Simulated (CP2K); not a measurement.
# PM6 run of BSiH4O2F (SMILES OB(F)O[SiH3])

What is the vertical ionisation energy of BSiH4O2F at PM6? 

The results are computed with CP2K 2026.2.

3 further runs of the same task are left out: 2 that didn't finish, 1 set aside as unsound or not needed.

### Step 1. The structure to begin with

The species is BSiH4O2F (9 atoms), meant as a singlet with charge 0. As SMILES, `OB(F)O[SiH3]`. The shape is that of a PBE0-D4/def2-TZVP optimisation. This is one conformer, not always the lowest.

Bond lengths: O1–B2 1.359 Å, B2–F3 1.334 Å, B2–O4 1.348 Å, O4–Si5 1.655 Å, O1–H6 0.960 Å, Si5–H7 1.480 Å, Si5–H8 1.484 Å, Si5–H9 1.484 Å. Some angles: O1–B2–F3 120.0°, O1–B2–O4 121.1°, F3–B2–O4 118.9°, B2–O4–Si5 131.9°, B2–O1–H6 113.4°, O4–Si5–H7 106.4°, O4–Si5–H8 110.2°, O4–Si5–H9 110.2°, H7–Si5–H8 110.1°, H7–Si5–H9 110.1°.

### Step 2. The energy at PM6

File molecule.xyz:

```xyz
9

O     -1.614100     0.556700     0.394000
B     -0.395400     1.157100     0.352700
F     -0.277300     2.450800     0.657900
O      0.708900     0.466900     0.006200
Si     0.934200    -1.114900    -0.425000
H     -2.322500     1.149900     0.654100
H      2.381900    -1.273900    -0.690900
H      0.154500    -1.427600    -1.647800
H      0.518200    -2.011000     0.681800
```

File qs.inp:

```
&GLOBAL
 PROJECT qs
 RUN_TYPE ENERGY
 PRINT_LEVEL MEDIUM
&END GLOBAL
&FORCE_EVAL
 METHOD QUICKSTEP
 &DFT
  CHARGE 0
  MULTIPLICITY 1
  # Quickstep
  &QS
   METHOD PM6
   EPS_DEFAULT 1.0E-10
   &SE
    &COULOMB
     CUTOFF [angstrom] 50
     RC_RANGE [angstrom] 0
    &END COULOMB
    &EXCHANGE
     CUTOFF [angstrom] 50
     RC_RANGE [angstrom] 0
    &END EXCHANGE
   &END SE
  &END QS
  # isolated system
  &POISSON
   PERIODIC NONE
   POISSON_SOLVER ANALYTIC
  &END POISSON
  &SCF
   SCF_GUESS ATOMIC
   EPS_SCF 1.0E-06
   MAX_SCF 50
   &OT ON
    MINIMIZER DIIS
    PRECONDITIONER FULL_SINGLE_INVERSE
   &END OT
   &OUTER_SCF
    EPS_SCF 1.0E-06
    MAX_SCF 8
   &END OUTER_SCF
  &END SCF
  # extra output
  &PRINT
   &MOMENTS
    PERIODIC F
    REFERENCE COM
    MAX_MOMENT 1
   &END MOMENTS
   &MO_CUBES
    NLUMO 3
    NHOMO -1
    WRITE_CUBE F
   &END MO_CUBES
   &HIRSHFELD OFF
   &END HIRSHFELD
  &END PRINT
 &END DFT
 &SUBSYS
  # box in angstrom
  &CELL
   ABC [angstrom] 16.7 16.5 14.3
   PERIODIC NONE
  &END CELL
  &TOPOLOGY
   COORD_FILE_NAME molecule.xyz
   COORD_FILE_FORMAT XYZ
   &CENTER_COORDINATES
   &END CENTER_COORDINATES
  &END TOPOLOGY
 &END SUBSYS
&END FORCE_EVAL
```

On the command line:

```bash
$ OMP_NUM_THREADS=1 cp2k.psmp -i qs.inp > qs.out 2>&1
```

Output:

```text
CP2K| version string:                                       CP2K version 2026.2
 CP2K| Input file name                                                    qs.inp

 GLOBAL| Basis set file name                                           BASIS_SET
 GLOBAL| Potential file name                                           POTENTIAL
 GLOBAL| Coordinate file name                                       molecule.xyz
 GLOBAL| Method name                                                        CP2K
 GLOBAL| Project name                                                         qs
 GLOBAL| Run type                                                         ENERGY
 GLOBAL| FFT library                                                       FFTW3
 GLOBAL| Diagonalization library                                       ScaLAPACK
 GLOBAL| Global print level                                               MEDIUM
 GLOBAL| Total number of message passing processes                             1
 GLOBAL| Number of threads for this process                                    1
 GLOBAL| CPU model name                     Intel(R) Xeon(R) Processor @ 2.70GHz

 CELL| Volume [angstrom^3]:                                          3940.365000
 CELL| Vector a [angstrom]:      16.700     0.000     0.000   |a| =    16.700000
 CELL| Vector b [angstrom]:       0.000    16.500     0.000   |b| =    16.500000
 CELL| Vector c [angstrom]:       0.000     0.000    14.300   |c| =    14.300000
 CELL| Angle (b,c), alpha [degree]:                                    90.000000
 CELL| Angle (a,c), beta  [degree]:                                    90.000000
 CELL| Angle (a,b), gamma [degree]:                                    90.000000
 CELL| Numerically orthorhombic:                                             YES
 CELL| Periodicity                                                          NONE

 GENERATE|  Preliminary Number of Bonds generated:                             0
 GENERATE|  Achieved consistency in connectivity generation.

                                   2008 - 2015

 SEMIEMPIRICAL|                             Coulomb Integral cutoff/taper values
 SEMIEMPIRICAL| Cutoff [a.u.]                                             94.486
 SEMIEMPIRICAL| Taper  [a.u.]                                             94.486
 SEMIEMPIRICAL| Range  [a.u.]                                              0.000

 SEMIEMPIRICAL|                            Exchange Integral cutoff/taper values
 SEMIEMPIRICAL| Cutoff [a.u.]                                             94.486
 SEMIEMPIRICAL| Taper  [a.u.]                                             94.486
 SEMIEMPIRICAL| Range  [a.u.]                                              0.000

 ATOMIC KIND INFORMATION

  1. Atomic kind: O                                     Number of atoms:       2

     Orbital Basis Set                                             Oxygen_STO-6G

       Number of orbital shell sets:                                           2
       Number of orbital shells:                                               2
       Number of primitive Cartesian functions:                               12
       Number of Cartesian basis functions:                                    4
       Number of spherical basis functions:                                    4
       Norm type:                                                              2

     AE Potential information for                                         Oxygen
       Gaussian exponent of the core charge distribution:               3.753049
       Electronic configuration (s p d ...):                       2   4   0   0

  2. Atomic kind: B                                     Number of atoms:       1

     Orbital Basis Set                                              Boron_STO-6G

       Number of orbital shell sets:                                           2
       Number of orbital shells:                                               2
       Number of primitive Cartesian functions:                               12
       Number of Cartesian basis functions:                                    4
       Number of spherical basis functions:                                    4
       Norm type:                                                              2

     AE Potential information for                                          Boron
       Gaussian exponent of the core charge distribution:               2.974420
       Electronic configuration (s p d ...):                       2   1   0   0

  3. Atomic kind: F                                     Number of atoms:       1

     Orbital Basis Set                                           Fluorine_STO-6G

       Number of orbital shell sets:                                           2
       Number of orbital shells:                                               2
       Number of primitive Cartesian functions:                               12
       Number of Cartesian basis functions:                                    4
       Number of spherical basis functions:                                    4
       Norm type:                                                              2

     AE Potential information for                                       Fluorine
       Gaussian exponent of the core charge distribution:               3.858025
       Electronic configuration (s p d ...):                       2   5   0   0

  4. Atomic kind: Si                                    Number of atoms:       1

     Orbital Basis Set                                            Silicon_STO-6G

       Number of orbital shell sets:                                           3
       Number of orbital shells:                                               3
       Number of primitive Cartesian functions:                               18
       Number of Cartesian basis functions:                                   10
       Number of spherical basis functions:                                    9
       Norm type:                                                              2

     AE Potential information for                                        Silicon
       Gaussian exponent of the core charge distribution:               1.623245
       Electronic configuration (s p d ...):                       2   2   0   0

  5. Atomic kind: H                                     Number of atoms:       4

     Orbital Basis Set                                           Hydrogen_STO-6G

       Number of orbital shell sets:                                           1
       Number of orbital shells:                                               1
       Number of primitive Cartesian functions:                                6
       Number of Cartesian basis functions:                                    1
       Number of spherical basis functions:                                    1
       Norm type:                                                              2

     AE Potential information for                                       Hydrogen
       Gaussian exponent of the core charge distribution:              12.500000
       Electronic configuration (s p d ...):                       1   0   0   0

 MOLECULE KIND INFORMATION

 All atoms are their own molecule, skipping detailed information

 TOTAL NUMBERS AND MAXIMUM NUMBERS

  Total number of            - Atomic kinds:                                   5
                             - Atoms:                                          9
                             - Shell sets:                                    15
                             - Shells:                                        15
                             - Primitive Cartesian functions:                 90
                             - Cartesian basis functions:                     30
                             - Spherical basis functions:                     29

  Maximum angular momentum of the orbital basis functions:                     2

 MODULE QUICKSTEP: ATOMIC COORDINATES IN ANGSTROM

   Atom Kind Element         X             Y             Z       Z(eff)     Mass
      1    1 O     8      6.706200      8.586800      8.027000   6.0000  15.9994
      2    2 B     5      7.924900      9.187200      7.985700   3.0000  10.8110
      3    3 F     9      8.043000     10.480900      8.290900   7.0000  18.9984
[... 5 lines of this table left out ...]
      9    5 H     1      8.838500      6.019100      8.314800   1.0000   1.0079

 SCF PARAMETERS         Density guess:                                    ATOMIC
                        --------------------------------------------------------
                        max_scf:                                              50
                        max_scf_history:                                       0
                        max_diis:                                              4
                        --------------------------------------------------------
                        eps_scf:                                        1.00E-06
                        eps_scf_history:                                0.00E+00
                        eps_diis:                                       0.00E+00
                        eps_eigval:                                     1.00E-05
                        --------------------------------------------------------
                        level_shift [a.u.]:                             0.000000
                        --------------------------------------------------------
                        Outer loop SCF in use
                        No variables optimised in outer loop
                        eps_scf                                         1.00E-06
                        max_scf                                                8
                        No outer loop optimization
                        step_size                                       5.00E-01

 PW_GRID| Information for grid number                                          1
 PW_GRID| Cutoff [a.u.]                                                      1.0
 PW_GRID| spherical cutoff:                                                   NO
 PW_GRID|   Bounds   1             -7       7                Points:          15
 PW_GRID|   Bounds   2             -7       7                Points:          15
 PW_GRID|   Bounds   3             -7       7                Points:          15
 PW_GRID| Volume element (a.u.^3)   7.879         Volume (a.u.^3)     26590.9014
 PW_GRID| Grid span                                                    FULLSPACE

 POISSON| Solver                                                        ANALYTIC
 POISSON| Periodicity                                                       NONE

 Extrapolation method: initial_guess

 Number of electrons:                                                         30
 Number of occupied orbitals:                                                 15
 Number of molecular orbitals:                                                15

 Number of orbital functions:                                                 29
 Number of independent orbital functions:                                     29

 SCF WAVEFUNCTION OPTIMIZATION

  ----------------------------------- OT ---------------------------------------
  Minimizer      : DIIS                : direct inversion
                                         in the iterative subspace
                                         using   7 DIIS vectors
                                         safer DIIS on
  Preconditioner : FULL_SINGLE_INVERSE : inversion of
                                         H + eS - 2*(Sc)(c^T*H*c+const)(Sc)^T
  Precond_solver : DEFAULT
  stepsize       :    0.08000000                  energy_gap     :    0.08000000
  eps_taylor     :   0.10000E-15                  max_taylor     :             4
  ----------------------------------- OT ---------------------------------------

  Step     Update method      Time    Convergence         Total energy    Change
  ------------------------------------------------------------------------------
     1 OT DIIS     0.80E-01    0.0     0.30779362       -39.9650050175 -4.00E+01
     2 OT DIIS     0.80E-01    0.0     0.17128317       -42.2733814448 -2.31E+00
     3 OT DIIS     0.80E-01    0.0     0.13762223       -43.1197008070 -8.46E-01
[... 46 lines of this table left out ...]
    50 OT DIIS     0.80E-01    0.0     0.00001153       -45.6499938099 -3.13E-08

  Leaving inner SCF loop after reaching    50 steps.

  Core-core repulsion energy [eV]:                           1985.32851307532110
  Core Hamiltonian energy [eV]:                             -2075.73099908864197
  Two-electron integral energy [eV]:                        -2303.59403719709599
  Electronic energy [eV]:                                   -3227.52801768719019

  Total energy [eV]:                                        -1242.19950461186909

  Atomic reference energy [eV]:                              1230.97156520916838
  Heat of formation [kcal/mol]:                              -258.92245416401818

  outer SCF iter =    1 RMS gradient =   0.12E-04 energy =        -45.6499938099

  ----------------------------------- OT ---------------------------------------
  Minimizer      : DIIS                : direct inversion
                                         in the iterative subspace
                                         using   7 DIIS vectors
                                         safer DIIS on
  Preconditioner : FULL_SINGLE_INVERSE : inversion of
                                         H + eS - 2*(Sc)(c^T*H*c+const)(Sc)^T
  Precond_solver : DEFAULT
  stepsize       :    0.08000000                  energy_gap     :    0.08000000
  eps_taylor     :   0.10000E-15                  max_taylor     :             4
  ----------------------------------- OT ---------------------------------------

  Step     Update method      Time    Convergence         Total energy    Change
  ------------------------------------------------------------------------------
     1 OT DIIS     0.80E-01    0.0     0.00004106       -45.6499938425 -3.25E-08
     2 OT DIIS     0.80E-01    0.0     0.00003157       -45.6499938941 -5.17E-08
     3 OT DIIS     0.80E-01    0.0     0.00001278       -45.6499939704 -7.62E-08
     4 OT DIIS     0.80E-01    0.0     0.00000501       -45.6499939850 -1.46E-08
     5 OT DIIS     0.80E-01    0.0     0.00000223       -45.6499939875 -2.50E-09
     6 OT DIIS     0.80E-01    0.0     0.00000130       -45.6499939879 -4.71E-10
     7 OT DIIS     0.80E-01    0.0     0.00000061       -45.6499939881 -1.96E-10

  *** SCF run converged in     7 steps ***

  Core-core repulsion energy [eV]:                           1985.32851307532110
  Core Hamiltonian energy [eV]:                             -2075.73575923471526
  Two-electron integral energy [eV]:                        -2303.58452660189278
  Electronic energy [eV]:                                   -3227.52802253566142

  Total energy [eV]:                                        -1242.19950946034055

  Atomic reference energy [eV]:                              1230.97156520916838
  Heat of formation [kcal/mol]:                              -258.92256597243954

  outer SCF iter =    2 RMS gradient =   0.61E-06 energy =        -45.6499939881
  outer SCF loop converged in   2 iterations or   57 steps

 POPULATION ANALYSIS

  # Atom   Element   Kind        Atomic population                    Net charge
       1      O         1                 6.535049                     -0.535049
       4      O         1                 6.516901                     -0.516901
       2      B         2                 2.299343                      0.700657
[... 5 lines of this table left out ...]
       9      H         5                 1.016772                     -0.016772
 # Total charge                          30.000000                      0.000000

 SE_DIPOLE| Dipole type                                             non-periodic
 SE_DIPOLE| Moment [a.u.]           0.58918466       0.14922901      -0.05565598
 SE_DIPOLE| Moment [Debye]          1.49755788       0.37930228      -0.14146337
 SE_DIPOLE| Derivative [a.u.]       0.00000000       0.00000000       0.00000000

 *** WARNING in qs_scf_post_se.F:140 :: Printing of MO cube files not ***
 *** implemented for Semi-Empirical method.                           ***

 ENERGY| Total FORCE_EVAL ( QS ) energy [hartree]            -45.649993988124415

 MEMORY| Estimated peak process memory [MiB]                                 188

 -------------------------------------------------------------------------------
 ----                             MULTIGRID INFO                            ----
 -------------------------------------------------------------------------------
 total grid count     :          3660              cutoff [a.u.]            1.00

 -------------------------------------------------------------------------------
 -                                                                             -
 -                                T I M I N G                                  -
 -                                                                             -
 -------------------------------------------------------------------------------
 SUBROUTINE                       CALLS  ASD         SELF TIME        TOTAL TIME
                                MAXIMUM       AVERAGE  MAXIMUM  AVERAGE  MAXIMUM
 CP2K                                 1  1.0    0.006    0.006    0.533    0.533
 qs_energies                          1  2.0    0.000    0.000    0.518    0.518
 scf_env_do_scf                       1  3.0    0.000    0.000    0.513    0.513
 scf_env_do_scf_inner_loop           57  4.0    0.006    0.006    0.498    0.498
 qs_scf_new_mos                      57  5.0    0.001    0.001    0.437    0.437
 qs_scf_loop_do_ot                   57  6.0    0.001    0.001    0.436    0.436
 ot_scf_mini                         57  7.0    0.001    0.001    0.415    0.415
 dbcsr_multiply_generic            1148 10.2    0.022    0.022    0.347    0.347
 ot_mini                             57  8.0    0.000    0.000    0.249    0.249
 qs_ot_get_derivative                57  9.0    0.000    0.000    0.209    0.209
 make_m2s                          2296 11.2    0.012    0.012    0.173    0.173
 qs_ot_get_derivative_diag           49 10.0    0.001    0.001    0.149    0.149
 qs_ot_get_p                         59  7.9    0.000    0.000    0.131    0.131
 make_images                       2296 12.2    0.022    0.022    0.108    0.108
 multiply_cannon                   1148 11.2    0.034    0.034    0.073    0.073
 -------------------------------------------------------------------------------

 -------------------------------------------------------------------------------
```

It took 1.7 s on 1 thread of Intel Xeon at 2.70GHz, shared host; peak memory 0.19 GiB.

(Continued in part 2 of 2.)
